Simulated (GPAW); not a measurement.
# NbSi in GPAW: the effect of functional

Crystal: NbSi.

```xyz
2
Lattice="0.0000 2.5738 2.5738 2.5738 0.0000 2.5738 2.5738 2.5738 0.0000" Properties=species:S:1:pos:R:3 pbc="T T T"
Nb    0.0000    0.0000    0.0000
Si    2.5738    2.5738    2.5738
```

The cell was built by a generator and needn't be a form met in nature.

Alike in all runs:

* Program: GPAW 26.7.0
* Task: relaxation of cell and atoms
* Cutoff: 600 eV
* Basis: pw
* k mesh: 8 × 8 × 8
* Occupations: fermi-dirac, width 0.05 eV
* Spin: no spin polarisation

Each run relaxes the cell or the atoms first.

```csv
functional,potentials or basis,relaxed volume (Å³/atom)
LDA,the program's PAW data sets (release 1.2.1) made for this functional,16.24
PBE,GPAW PAW data sets (gpaw-data 1.2.1),17.05
BLYP,PAW data sets generated in the run's folder for this functional,17.79
revPBE,the program's PAW data sets (release 1.2.1) made for this functional,17.25
AM05,PAW data sets generated in the run's folder for this functional,16.45
PW91,PAW data sets generated in the run's folder for this functional,17.05
SCAN,GPAW PAW data sets (gpaw-data 1.2.1),?
RPBE,the program's PAW data sets (release 1.2.1) made for this functional,17.33
```

**Question.** What does the run with functional SCAN give?

**Answer.** Relaxed volume 16.77 Å³/atom.

Caveats: the real-space grid changes only in steps as the cell moves; the relaxation stopped at its first step, so nothing moved (some runs); the PAW data sets were made with another functional, which shifts forces and pressure a little (some runs).

Run times: 8 timed runs behind this (inputs of 2 atoms) took 18 s to 3.3 min of wall time each (median 42 s), on one thread of Arm Neoverse V1. For example: PBE cell relaxation, 18 s; PW91 cell relaxation, 21 s; RPBE cell relaxation, 41 s; BLYP cell relaxation, 42 s; LDA cell relaxation, 52 s; SCAN cell relaxation, 3.3 min. Each time covers all that its run computed. The hosts were shared with other jobs, which can slow a run.
